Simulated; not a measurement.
# AlRh2: what a guessed cell relaxes into

Aim: relax a trial structure of AlRh2 and see where it ends.

Program: an electronic-structure code. Level of theory: DFT PBE, scalar-relativistic, plane waves, PAW. These are calculated values, not measurements.

### Step 1. The system as given

Symmetry: Fm-3m, No. 225, cubic system. The conventional cell has a = 5.741 Å, b = 5.741 Å, c = 5.741 Å, α = 90.00°, β = 90.00°, γ = 90.00°. Al (site symmetry m-3m) has 8 Rh at 2.49 Å as nearest neighbours. Rh (site symmetry -43m) has 4 Al at 2.49 Å as nearest neighbours.

As a file:

```cif
data_structure
_symmetry_space_group_name_H-M 'P 1'
_symmetry_Int_Tables_number 1
_cell_length_a 4.0594
_cell_length_b 4.0594
_cell_length_c 4.0594
_cell_angle_alpha 60.000
_cell_angle_beta 60.000
_cell_angle_gamma 60.000
_cell_volume 47.30
loop_
_atom_site_label
_atom_site_type_symbol
_atom_site_fract_x
_atom_site_fract_y
_atom_site_fract_z
_atom_site_occupancy
Al1 Al 0.50000 0.50000 0.50000 1
Rh1 Rh 0.75000 0.75000 0.75000 1
Rh2 Rh 0.25000 0.25000 0.25000 1
```

The cell is invented: random cell by space group and Wyckoff sites (Fm-3m, No. 225). Lengths come from tabulated atomic sizes and are only a guess.

### Step 2. The guess as it stands, on a coarse mesh

Contents of input.yaml:

```yaml
crystal:
  lattice:
    - [0.0, 2.87042907, 2.87042907]
    - [2.87042907, 0.0, 2.87042907]
    - [2.87042907, 2.87042907, 0.0]
  atoms:
    - { symbol: Al, position: [0.5, 0.5, 0.5] }
    - { symbol: Rh, position: [0.75, 0.75, 0.75] }
    - { symbol: Rh, position: [0.25, 0.25, 0.25] }
basis:
  ecutwfc: 420
kpoints:
  mp_grid: { grid: [6, 6, 6] }
hamiltonian:
  xc: pbe
scf:
  occupations: { method: gaussian, width: 0.1 }
  lower_state_search: "off"
output:
  forces: true
  stress: true
  eigenvalues: true
```

Run with:

```sh
> dft run input.yaml --threads 1 --pin off --max-ram 2560MiB --backend cpu --events-out ev --progress --plain --runs-dir out
```

Standard output:

```text
Warning: RAYON_NUM_THREADS=1 ignored (pool sized by the plan → 1); use --threads N
Engine: dft, aarch64-unknown-linux-gnu
Pseudopotentials: kind: paw
Pseudopotential: Al, paw, valence charge 3, recommended cutoff 420 eV (normal), Al.paw
Pseudopotential: Rh, paw, valence charge 17, recommended cutoff 420 eV (normal), Rh.paw
Functional definition: PBE
  parameter kappa = 0.804
  parameter beta = 0.06672455060314922
  exchange = pbe_x(kappa = kappa, mu = beta*pi^2/3)
  correlation = pbe_c(beta = beta)
Crystal: 3 atoms, lattice volume = 47.301 Å³
Basis set: ecut = 420 eV, 941 PW (Γ), exchange–correlation on 60×60×60 points (8 copies of the dense FFT grid, shifted against one another)
Bands: 23, of which v1, the nominal top of the filled ones, is band 19 counted from 1 (18 counted from 0)
Symmetry: 48 space group operations
Space group: Fm-3m (ITA 225), of the structure as read, at distance tolerance 3.6e-5 Å
k-points: 16 of 216
Non-local potential: Al, projectors of the file, l = 0: 2, l = 1: 2, l = 2: 1
Non-local potential: Rh, projectors of the file, l = 0: 3, l = 1: 2, l = 2: 2, l = 3: 1
PAW form: soft (Blöchl's): semilocal exchange-correlation on the pseudo side does not see the compensation charge
PAW one-centre angular grid: Al, 110 points (default); XC on 64 Gauss nodes
PAW one-centre angular grid: Rh, 590 points (default); XC on 64 Gauss nodes
Initial density: superposition of atomic densities (neutral atoms: chi_scale 0, normalization atom), corrected by the library's trained network
Initial wavefunctions: pseudopotential atomic-orbital guess
Functional: x = pbe(κ = 0.804, μ = 0.2195149727645171), c = pbe(β = 0.06672455060314922)
SCF iter   1: F=—  HF=-13344.210649 eV  |F-HF|=—  |Δ(HF+E_count)|=         —  Δρ=7.99e-3  dr2=1.16e-2  ethr=1.77e-3  ⟨swp⟩=5.1  Hψ=1523  notcnv=0
preconditioner: auto → Kerker (q_TF=auto, 2.619 Å⁻¹)  [metal: Δε(μ)=0.083 eV  Ē_g=6.561 eV  σ=0.100 eV  W_gap=0.44  n_scr=14 (ndim 8)  ℏωp=24.7 eV  f_vac=0.003  D(μ)=2.82/eV (n_scr^D=26)]
SCF iter   2: F=—  HF=-13344.210246 eV  |F-HF|=—  |Δ(HF+E_count)|=   4.03e-4  Δρ=4.35e-3  dr2=4.03e-3  ethr=3.13e-5  ⟨swp⟩=1.9  Hψ=556  notcnv=0  defer=1
SCF iter   3: F=—  HF=-13344.209632 eV  |F-HF|=—  |Δ(HF+E_count)|=   6.14e-4  Δρ=4.71e-4  dr2=1.16e-4  ethr=1.09e-5  ⟨swp⟩=2.4  Hψ=495  notcnv=0  defer=1
SCF iter   4: F=—  HF=-13344.209620 eV  |F-HF|=—  |Δ(HF+E_count)|=   1.15e-5  Δρ=1.48e-4  dr2=1.52e-5  ethr=3.13e-7  ⟨swp⟩=2.1  Hψ=485  notcnv=0  defer=1
SCF iter   5: F=—  HF=-13344.209612 eV  |F-HF|=—  |Δ(HF+E_count)|=   8.76e-6  Δρ=4.54e-5  dr2=9.20e-7  ethr=4.10e-8  ⟨swp⟩=2.0  Hψ=502  notcnv=0  defer=1
SCF iter   6: F=—  HF=-13344.209612 eV  |F-HF|=—  |Δ(HF+E_count)|=   6.90e-8  Δρ=1.35e-5  dr2=1.45e-7  ethr=2.70e-10  ⟨swp⟩=6.6  Hψ=1497  notcnv=0
SCF iter   7: F=-13344.209612 eV  HF=-13344.209612 eV  |F-HF|=4.20e-9  |Δ(HF+E_count)|=   1.33e-8  Δρ=4.47e-6  dr2=1.55e-8  ethr=2.70e-10  ⟨swp⟩=4.1  Hψ=1199  notcnv=0
SCF 1 converged in 7 iterations: F = -13344.209612 eV  dr2 = 1.55e-8
SCF converged after 7 iterations
Free energy (F): -13344.209612 eV
Harris-Foulkes:  -13344.209612 eV  (|F-HF|=4.20e-9)
Internal energy: -13344.196087 eV  (E = F + TS)
E sigma→0 (E₀):  -13344.202849 eV
Entropy (-TS):   -0.013525 eV (-4.508 meV/atom)
Fermi energy:    14.295462 eV
--- Per-component energies (eV) ---
  E_band       = -377.627280
  E_kinetic    = 1174.762386
  E_local      = -4349.830949  (includes V_loc(G=0)·N_el)
  E_nonlocal   = 724.211160
  E_hartree    = 1604.854010
  E_xc         = -483.721027
  E_vxc        = -586.123315  (∫ρ·V_xc dr)
  E_paw        = -7644.088586  (= ΣΔE_a)
  E_vpaw       = -550.354696  (= ΣTr[D̂ρ^β])
  E_aug_tail   = 0.001743  (compensation charges beyond the density's cutoff)
  E_ewald      = -4370.384822
  E_smearing   = -0.013525  (= −TS)
  E_closure    = -0.000000  (closes the sum)
  Σ components = -13344.209612   (vs F -13344.209612, Δ=0.00e0)
--- Forces (eV/Å), atoms counted from 1 ---
  atom   1  Al    -0.00000000     0.00000000    -0.00000000
  atom   2  Rh     0.00000000    -0.00000000     0.00000000
  atom   3  Rh     0.00000000    -0.00000000     0.00000000
  max |Σ_I F_I| component: 7.40e-17 eV/Å
--- Stress (GPa, compression-positive) ---
       -0.266390       0.000000       0.000000
        0.000000      -0.266390      -0.000000
       -0.000000       0.000000      -0.266390
  P = ⅓ Tr σ = -0.2664 GPa (-2.664 kbar)
--- Band table (eV; the first three rows and the last of 16) ---
  k-point 0: bands = ["-63.3467", "-63.2977", "-31.3296", "-31.3296", "-31.3296", "-31.1650", "-31.1650", "-31.1650", "6.4690", "10.4352", "10.4352", "10.4352", "10.7192", "10.7192", "14.2646", "14.2646", "14.2646", "15.4901", "15.4901", "20.8591", "20.8591", "20.8591", "21.7208"]
  k-point 1: bands = ["-63.3434", "-63.3009", "-31.3198", "-31.3189", "-31.3189", "-31.1778", "-31.1764", "-31.1764", "6.8594", "10.4365", "10.6169", "10.6169", "10.9529", "10.9529", "14.0198", "14.0512", "14.0512", "14.9198", "14.9198", "18.5396", "21.1085", "21.1085", "22.1490"]
  k-point 2: bands = ["-63.3343", "-63.3098", "-31.2926", "-31.2895", "-31.2895", "-31.2111", "-31.2073", "-31.2073", "7.8509", "10.5280", "11.1029", "11.1029", "11.6082", "11.6082", "13.4306", "13.4306", "13.5073", "13.8201", "13.8201", "15.4347", "21.2782", "21.2782", "22.6593"]
  k-point 15: bands = ["-63.3260", "-63.3179", "-31.3692", "-31.3568", "-31.3006", "-31.1990", "-31.1434", "-31.1346", "8.9550", "10.3009", "11.1083", "11.4909", "11.6431", "12.6005", "13.0814", "13.4023", "13.5456", "13.7774", "14.1281", "15.2860", "16.7327", "16.8932", "22.8358"]
```

Wall time 1.2 s (1 thread of Arm Neoverse V1, shared host); peak memory 0.29 GiB.

From the probe: pressure -0.3 GPa, largest force 0.00 eV/Å, gap on this mesh none (metal). A guess like this is first relaxed loosely on the coarse mesh.

### Step 3. Coarse relaxation

Edit input.yaml of step 2 so:

```diff
@@ -22 +22,6 @@
   eigenvalues: true
+relax:
+  adjacent_minimum: "off"
+  f_tol: 0.04
+  max_steps: 70
+  cell: { stress_tol: 0.4 }
```

Run with:

```sh
> dft run input.yaml --threads 1 --pin off --max-ram 2560MiB --backend cpu --events-out ev --progress --plain --runs-dir out
```

Standard output:

```text
Warning: RAYON_NUM_THREADS=1 ignored (pool sized by the plan → 1); use --threads N
[... 9 set-up lines as earlier in the session ...]
Crystal: 3 atoms, lattice volume = 47.301 Å³
Basis set: ecut = 420 eV, 941 PW (Γ), exchange–correlation on 60×60×60 points (8 copies of the dense FFT grid, shifted against one another)
Bands: 23, of which v1, the nominal top of the filled ones, is band 19 counted from 1 (18 counted from 0)
[... 2 set-up lines as earlier in the session ...]
k-points: 16 of 216
[... 8 set-up lines as earlier in the session ...]
SCF iter   1: F=—  HF=-13344.210649 eV  |F-HF|=—  |Δ(HF+E_count)|=         —  Δρ=7.99e-3  dr2=1.16e-2  ethr=1.77e-3  ⟨swp⟩=5.1  Hψ=1523  notcnv=0
preconditioner: auto → Kerker (q_TF=auto, 2.619 Å⁻¹)  [metal: Δε(μ)=0.083 eV  Ē_g=6.561 eV  σ=0.100 eV  W_gap=0.44  n_scr=14 (ndim 8)  ℏωp=24.7 eV  f_vac=0.003  D(μ)=2.82/eV (n_scr^D=26)]
SCF iter   2: F=—  HF=-13344.210246 eV  |F-HF|=—  |Δ(HF+E_count)|=   4.03e-4  Δρ=4.35e-3  dr2=4.03e-3  ethr=3.13e-5  ⟨swp⟩=1.9  Hψ=556  notcnv=0  defer=1
SCF iter   3: F=—  HF=-13344.209632 eV  |F-HF|=—  |Δ(HF+E_count)|=   6.14e-4  Δρ=4.71e-4  dr2=1.16e-4  ethr=1.09e-5  ⟨swp⟩=2.4  Hψ=495  notcnv=0  defer=1
SCF iter   4: F=—  HF=-13344.209620 eV  |F-HF|=—  |Δ(HF+E_count)|=   1.15e-5  Δρ=1.48e-4  dr2=1.52e-5  ethr=3.13e-7  ⟨swp⟩=2.1  Hψ=485  notcnv=0  defer=1
SCF iter   5: F=—  HF=-13344.209612 eV  |F-HF|=—  |Δ(HF+E_count)|=   8.76e-6  Δρ=4.54e-5  dr2=9.20e-7  ethr=4.10e-8  ⟨swp⟩=2.0  Hψ=502  notcnv=0  defer=1
SCF iter   6: F=—  HF=-13344.209612 eV  |F-HF|=—  |Δ(HF+E_count)|=   6.90e-8  Δρ=1.35e-5  dr2=1.45e-7  ethr=2.70e-10  ⟨swp⟩=6.6  Hψ=1497  notcnv=0
SCF iter   7: F=-13344.209612 eV  HF=-13344.209612 eV  |F-HF|=4.20e-9  |Δ(HF+E_count)|=   1.33e-8  Δρ=4.47e-6  dr2=1.55e-8  ethr=2.70e-10  ⟨swp⟩=4.1  Hψ=1199  notcnv=0
SCF 1 converged in 7 iterations: F = -13344.209612 eV  dr2 = 1.55e-8
relax step   1: F+E_penalty+E_count = -13344.20961163 eV  Δ(F+E_penalty+E_count) = +0.000e0 eV  max|allowed force component| = 1.619e-17 eV/Å  Δτ_max = 0.0000 Å  P = -0.266 GPa  Ω = 47.301 Å³  (7 SCF iters, dr2 threshold 1.00e-7 eV, accepted)
Initial density: handed on by an earlier stage of this run
Initial wavefunctions: pseudopotential atomic-orbital guess (no wavefunctions were taken with the density)
iter 1 solved again at ethr=1.35e-7 eV; its pass at ethr=3.10e-3 eV (dr2=4.99e-5 eV) is discarded
SCF iter   1: F=—  HF=-13344.209617 eV  |F-HF|=—  |Δ(HF+E_count)|=         —  Δρ=4.98e-6  dr2=2.11e-8  ethr=1.35e-7  ⟨swp⟩=3.5  Hψ=2455  notcnv=0
eigensolver tolerance schedule: the retry pair's looser diagonalisation over-reported the residual by 2369.56 of it (diagonalisation noise at 0.12 of the residual, at the tolerance the schedule requests for it); recorded, not acted on — ethr = c·dr2/N_el stays at c = 1.0e-1
preconditioner: auto → Kerker (q_TF=auto, 2.619 Å⁻¹)  [metal: Δε(μ)=0.095 eV  Ē_g=6.570 eV  σ=0.100 eV  W_gap=0.49  n_scr=14 (ndim 8)  ℏωp=24.7 eV  f_vac=0.000  D(μ)=2.70/eV (n_scr^D=26)]
SCF iter   2: F=—  HF=-13344.209612 eV  |F-HF|=—  |Δ(HF+E_count)|=   5.49e-6  Δρ=3.05e-6  dr2=7.85e-9  ethr=5.69e-11  ⟨swp⟩=2.9  Hψ=787  notcnv=0
SCF iter   3: F=—  HF=-13344.209612 eV  |F-HF|=—  |Δ(HF+E_count)|=  1.27e-11  Δρ=1.53e-6  dr2=2.19e-9  ethr=2.12e-11  ⟨swp⟩=1.1  Hψ=370  notcnv=0
iter 4 did not close the SCF: its close was put off for the readings that it lacked (scf_convergence_deferred on its scf_iter line)
SCF iter   4: F=-13344.209612 eV  HF=-13344.209612 eV  |F-HF|=2.00e-11  |Δ(HF+E_count)|=  2.18e-11  Δρ=5.74e-7  dr2=9.00e-11  ethr=5.92e-12  ⟨swp⟩=2.0  Hψ=470  notcnv=0
iter 5 did not close the SCF: its close was put off for the readings that it lacked (scf_convergence_deferred on its scf_iter line)
SCF iter   5: F=-13344.209612 eV  HF=-13344.209612 eV  |F-HF|=5.46e-12  |Δ(HF+E_count)|=  9.09e-12  Δρ=9.63e-8  dr2=4.81e-12  ethr=1.00e-12  ⟨swp⟩=1.0  Hψ=368  notcnv=0
SCF iter   6: F=-13344.209612 eV  HF=-13344.209612 eV  |F-HF|=3.64e-12  |Δ(HF+E_count)|=    0.00e0  Δρ=4.74e-8  dr2=1.12e-12  ethr=1.00e-12  ⟨swp⟩=1.8  Hψ=828  notcnv=0
SCF 2 converged in 6 iterations: F = -13344.209612 eV  dr2 = 1.12e-12
relax step   2: F+E_penalty+E_count = -13344.20961163 eV  Δ(F+E_penalty+E_count) = -3.125e-9 eV  max|allowed force component| = 7.710e-18 eV/Å  Δτ_max = 0.0000 Å  P = -0.266 GPa  Ω = 47.301 Å³  stress off target by 2.66e-1 GPa  SCF on the basis re-selected at this cell (its energy is not comparable with the rows above)  (6 SCF iters)
basis re-selected at this cell: Δ(F+E_penalty+E_count) = -3.125e-9 eV, ΔP = -0.000 GPa vs the last step (what re-selecting the basis moved, of the pressure what is left beyond the Pulay correction that the steps carried, after the strain that the cell walked since its last selection, with what the two solves' SCF thresholds leave and, on support functions, any second-order correction that the steps lacked; it is no measure of the basis error at this ecutwfc). This SCF's stress stands 2.66e-1 GPa from its target on what of the cell is left free (relax.cell.stress_tol is 4.00e-1 GPa) and its largest allowed force component is 7.71e-18 eV/Å (relax.f_tol is 4.00e-2 eV/Å): within both
SCF converged after 6 iterations
Free energy (F): -13344.209612 eV
Harris-Foulkes:  -13344.209612 eV  (|F-HF|=3.64e-12)
Internal energy: -13344.196086 eV  (E = F + TS)
E sigma→0 (E₀):  -13344.202849 eV
Entropy (-TS):   -0.013525 eV (-4.508 meV/atom)
Fermi energy:    14.295448 eV
--- Per-component energies (eV) ---
  E_band       = -377.627856
  E_kinetic    = 1174.762089
  E_local      = -4349.828123  (includes V_loc(G=0)·N_el)
  E_nonlocal   = 724.210390
  E_hartree    = 1604.851891
  E_xc         = -483.721057
  E_vxc        = -586.123347  (∫ρ·V_xc dr)
  E_paw        = -7644.088197  (= ΣΔE_a)
  E_vpaw       = -550.354340  (= ΣTr[D̂ρ^β])
  E_aug_tail   = 0.001743  (compensation charges beyond the density's cutoff)
  E_ewald      = -4370.384822
  E_smearing   = -0.013525  (= −TS)
  E_closure    = -0.000000  (closes the sum)
  Σ components = -13344.209612   (vs F -13344.209612, Δ=0.00e0)
--- Forces (eV/Å), atoms counted from 1 ---
  atom   1  Al    -0.00000000     0.00000000     0.00000000
  atom   2  Rh     0.00000000     0.00000000     0.00000000
  atom   3  Rh    -0.00000000     0.00000000    -0.00000000
  max |Σ_I F_I| component: 1.85e-17 eV/Å
--- Stress (GPa, compression-positive) ---
       -0.266496       0.000000      -0.000000
        0.000000      -0.266496       0.000000
        0.000000       0.000000      -0.266496
  P = ⅓ Tr σ = -0.2665 GPa (-2.665 kbar)
--- Band table (eV; the first three rows and the last of 16) ---
  k-point 0: bands = ["-63.3467", "-63.2977", "-31.3296", "-31.3296", "-31.3296", "-31.1650", "-31.1650", "-31.1650", "6.4690", "10.4352", "10.4352", "10.4352", "10.7192", "10.7192", "14.2646", "14.2646", "14.2646", "15.4901", "15.4901", "20.8590", "20.8590", "20.8590", "21.7207"]
  k-point 1: bands = ["-63.3434", "-63.3009", "-31.3198", "-31.3189", "-31.3189", "-31.1778", "-31.1764", "-31.1764", "6.8593", "10.4365", "10.6168", "10.6168", "10.9529", "10.9529", "14.0198", "14.0512", "14.0512", "14.9198", "14.9198", "18.5395", "21.1085", "21.1085", "22.1489"]
  k-point 2: bands = ["-63.3343", "-63.3098", "-31.2926", "-31.2895", "-31.2895", "-31.2111", "-31.2073", "-31.2073", "7.8508", "10.5279", "11.1029", "11.1029", "11.6082", "11.6082", "13.4306", "13.4306", "13.5073", "13.8201", "13.8201", "15.4347", "21.2782", "21.2782", "22.6593"]
  k-point 15: bands = ["-63.3260", "-63.3179", "-31.3692", "-31.3569", "-31.3006", "-31.1990", "-31.1434", "-31.1346", "8.9550", "10.3009", "11.1083", "11.4909", "11.6431", "12.6005", "13.0814", "13.4023", "13.5456", "13.7774", "14.1280", "15.2860", "16.7326", "16.8932", "22.8358"]
--- Relaxed structure (1 steps of the walk, 1 accepted, 1 SCFs on fresh bases) ---
  F+E_penalty+E_count = -13344.20961163 eV   max|allowed force component| = 7.710e-18 eV/Å   (the final SCF, on the basis selected at the relaxed cell)
  cell:  # Å, volume = 47.3010 Å³
    - [0.0, 2.87042907, 2.87042907]
    - [2.87042907, 0.0, 2.87042907]
    - [2.87042907, 2.87042907, 0.0]
  atoms:
    - { symbol: Al, position: [0.5, 0.5, 0.5] }
    - { symbol: Rh, position: [0.75, 0.75, 0.75] }
    - { symbol: Rh, position: [0.25, 0.25, 0.25] }
```

Wall time 2.7 s (1 thread of Arm Neoverse V1, shared host); peak memory 0.3 GiB.

Relaxation path:

```csv
step,energy from step 1 (eV/cell),largest force component (eV/Å),pressure (GPa),volume (Å³)
1,0.0000,0.0000,-0.27,47.30
2,0.0000,0.0000,-0.27,47.30
```

Step 1 is the start. Step 2 repeats the geometry before it on a plane-wave basis chosen anew for that cell, so its energy need not be comparable with the rows above.

Lengths and angles in the start's conventional setting:

|  | before | after | change |
| --- | --- | --- | --- |
| a (Å) | 5.741 | 5.741 | 0.0 % |
| b (Å) | 5.741 | 5.741 | 0.0 % |
| c (Å) | 5.741 | 5.741 | 0.0 % |
| volume (Å³/atom) | 15.77 | 15.77 | 0.0 % |
| shortest distance (Å) | 2.486 | 2.486 | 0.0 % |
| space group (0.01 Å) | Fm-3m | Fm-3m | same |

Forces and stress were held to the start's 48 operations: a distortion of lower symmetry was not tested.

### Step 4. Spin check on a coarse mesh

Contents of input.yaml:

```yaml
crystal:
  lattice:
    - [0.0, 2.87042907, 2.87042907]
    - [2.87042907, 0.0, 2.87042907]
    - [2.87042907, 2.87042907, 0.0]
  atoms:
    - { symbol: Al, position: [0.5, 0.5, 0.5] }
    - { symbol: Rh, position: [0.75, 0.75, 0.75], spin: 1.0 }
    - { symbol: Rh, position: [0.25, 0.25, 0.25], spin: 1.0 }
basis:
  ecutwfc: 420
kpoints:
  mp_grid: { grid: [6, 6, 6] }
hamiltonian:
  xc: pbe
scf:
  occupations: { method: gaussian, width: 0.1 }
  lower_state_search: "off"
output:
  forces: true
  stress: true
  eigenvalues: true
  populations: true
magnetization:
  spin_polarized: true
```

Run with:

```sh
> dft run input.yaml --threads 1 --pin off --max-ram 2560MiB --backend cpu --events-out ev --progress --plain --runs-dir out
```

Standard output:

```text
[... 51 lines left out ...]
SCF 1 converged in 17 iterations: F = -13344.209612 eV  dr2 = 2.12e-10
SCF converged after 17 iterations
Magnetization: -0.0000 μB (18.5000 up, 18.5000 down)
Absolute magnetization: 0.0000 μB (∫|ρ↑−ρ↓|, with the PAW one-centre terms)
Spin contamination: 0.0000 ħ² per cell (⟨S²⟩ above its minimum at these occupations)
Per-site moments (μB) at R_I (Å): [(1.5192133704508521e-7, 1.025419103932303), (-1.4235649114758708e-6, 1.025419103932303), (-1.4235649114433153e-6, 1.025419103932303)]
Free energy (F): -13344.209612 eV
Harris-Foulkes:  -13344.209612 eV  (|F-HF|=4.18e-11)
Internal energy: -13344.196087 eV  (E = F + TS)
E sigma→0 (E₀):  -13344.202849 eV
Entropy (-TS):   -0.013525 eV (-4.508 meV/atom)
Fermi energy:    14.295441 eV
--- Per-component energies (eV) ---
  E_band       = -377.628130
  E_kinetic    = 1174.762200
  E_local      = -4349.828881  (includes V_loc(G=0)·N_el)
  E_nonlocal   = 724.210628
  E_hartree    = 1604.852412
  E_xc         = -483.721056
  E_vxc        = -586.123345  (∫ρ·V_xc dr)
  E_paw        = -7644.088309  (= ΣΔE_a)
  E_vpaw       = -550.354438  (= ΣTr[D̂ρ^β])
  E_aug_tail   = 0.001743  (compensation charges beyond the density's cutoff)
  E_ewald      = -4370.384822
  E_smearing   = -0.013525  (= −TS)
  E_closure    = 0.000000  (closes the sum)
  Σ components = -13344.209612   (vs F -13344.209612, Δ=0.00e0)
--- Forces (eV/Å), atoms counted from 1 ---
  atom   1  Al    -0.00000000     0.00000000     0.00000000
  atom   2  Rh     0.00000000    -0.00000000    -0.00000000
  atom   3  Rh     0.00000000    -0.00000000    -0.00000000
  max |Σ_I F_I| component: 2.78e-17 eV/Å
--- Stress (GPa, compression-positive) ---
       -0.266496      -0.000000       0.000000
        0.000000      -0.266496      -0.000000
       -0.000000      -0.000000      -0.266496
  P = ⅓ Tr σ = -0.2665 GPa (-2.665 kbar)
--- Band table (eV; the first three rows and the last of 32) ---
  k-point 0 ↑: bands = ["-63.3467", "-63.2977", "-31.3296", "-31.3296", "-31.3296", "-31.1650", "-31.1650", "-31.1650", "6.4690", "10.4352", "10.4352", "10.4352", "10.7192", "10.7192", "14.2646", "14.2646", "14.2646", "15.4901", "15.4901", "20.8590", "20.8590", "20.8590", "21.7207", "23.0557"]
  k-point 1 ↑: bands = ["-63.3434", "-63.3009", "-31.3198", "-31.3189", "-31.3189", "-31.1778", "-31.1764", "-31.1764", "6.8593", "10.4365", "10.6168", "10.6168", "10.9529", "10.9529", "14.0198", "14.0512", "14.0512", "14.9198", "14.9198", "18.5395", "21.1085", "21.1085", "22.1489", "23.1251"]
  k-point 2 ↑: bands = ["-63.3343", "-63.3098", "-31.2926", "-31.2896", "-31.2896", "-31.2111", "-31.2073", "-31.2073", "7.8508", "10.5279", "11.1029", "11.1029", "11.6082", "11.6082", "13.4306", "13.4306", "13.5073", "13.8201", "13.8201", "15.4347", "21.2782", "21.2782", "22.6592", "23.0411"]
  k-point 15 ↓: bands = ["-63.3260", "-63.3179", "-31.3692", "-31.3569", "-31.3006", "-31.1990", "-31.1435", "-31.1346", "8.9550", "10.3009", "11.1083", "11.4909", "11.6431", "12.6004", "13.0814", "13.4023", "13.5456", "13.7774", "14.1280", "15.2860", "16.7326", "16.8932", "22.8358", "23.8868"]
--- Löwdin populations: 3 sites ---
  site symbol       q [e]    m [muB]
     0     Al      3.0957     0.0000
     1     Rh     16.8631    -0.0000
     2     Rh     16.8631    -0.0000
  spilling = 0.004812 (of n_electrons = 37.000000)
```

Wall time 4.4 s (1 thread of Arm Neoverse V1, shared host); peak memory 0.3 GiB.

By site:

```
atom  Löwdin electrons
 Al1              3.10
 Rh2             16.86
 Rh3             16.86
```

The Löwdin counts miss 0.18 of the 37 electrons, which the atomic orbitals do not span, so they are no charges.

The same cell is solved with trial moments on Rh. The largest site moment that stays is 0.00 μB and the cell's total 0.00 μB. The workflow keeps spin only above 0.25 μB on a site, so the next run goes without spin.

[end of part 1 of 2]
